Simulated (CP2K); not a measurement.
# C2H8OSSn (SMILES CS[CH2][SnH2][OH]), step by step, part 2 of 4

CP2K 2026.2. The steps go on from the part before.

**3. The doublet cation: energy and forces at GFN0-xTB (run 2)**

File job.inp:

```
&GLOBAL
  PROJECT job
  RUN_TYPE ENERGY_FORCE
  PRINT_LEVEL MEDIUM
&END

&FORCE_EVAL
  METHOD Quickstep
  &DFT
    CHARGE 1
    MULTIPLICITY 2
    UNRESTRICTED_KOHN_SHAM T
    &QS
      METHOD XTB
      EPS_DEFAULT 1.0E-10
      &XTB
        GFN_TYPE 0
        CHECK_ATOMIC_CHARGES F
      &END
    &END
    &POISSON
      PERIODIC NONE
      POISSON_SOLVER ANALYTIC
    &END
    # self-consistent field
    &SCF
      SCF_GUESS ATOMIC
      EPS_SCF 1.0E-07
      MAX_SCF 150
      ADDED_MOS 8
      &DIAGONALIZATION
        ALGORITHM STANDARD
      &END
      &MIXING
        METHOD DIRECT_P_MIXING
        ALPHA 0.4
      &END
    &END
    &PRINT
      &MOMENTS
        PERIODIC F
        REFERENCE COM
        MAX_MOMENT 1
      &END
      &MO ON
        ENERGIES T
        OCCUPATION_NUMBERS T
        NDIGITS 6
        &EACH
          QS_SCF 0
        &END
        ADD_LAST NUMERIC
      &END
      &HIRSHFELD OFF
      &END
    &END
  &END
  # structure
  &SUBSYS
    &CELL
      ABC 21.4 19.6 20.2
      PERIODIC NONE
    &END
    &COORD
      C      8.719963    10.486849    11.549772
      S     10.299121    11.336836    11.775817
      C     10.992799    11.009059    10.121520
      Sn    11.345899     8.950094     9.551369
      O     12.763501     8.740724     8.241891
      H      8.143922    10.956070    10.749048
      H      8.892376     9.430192    11.312708
      H      8.173138    10.564252    12.490740
      H     11.957132    11.529249    10.127177
      H     10.361992    11.507244     9.377268
      H     11.639893     7.923354    10.863596
      H     10.088411     8.177684     8.737150
      H     13.590016     9.175653     8.450599
    &END
    &TOPOLOGY
      &CENTER_COORDINATES
      &END
    &END
  &END
  # extra output
  &PRINT
    &FORCES ON
    &END
  &END
&END
```

Launch:

```
$ OMP_NUM_THREADS=1 cp2k.psmp -i job.inp -o job.out
```

Log, cut to the lines that bear on the results:

```text
CP2K| version string:                                       CP2K version 2026.2
[...]
 GLOBAL| Method name                                                        CP2K
[...]
 GLOBAL| Run type                                                   ENERGY_FORCE
[...]
                             - Atoms:                                         13
[...]
                             - Spherical basis functions:                     46
[...]
 Number of electrons:                                                         16
[...]
 TB_DIPOLE| Moment [Debye]         -4.20432414       8.10143006       7.08180146
 TB_DIPOLE| Derivative [a.u.]       0.00000000       0.00000000       0.00000000
[...]
 ENERGY| Total FORCE_EVAL ( QS ) energy [hartree]            -15.830253686333869
[...]
```

Wall time 0.2 s (1 thread of Arm Neoverse V2, shared host).

(Continued in part 3 of 4.)
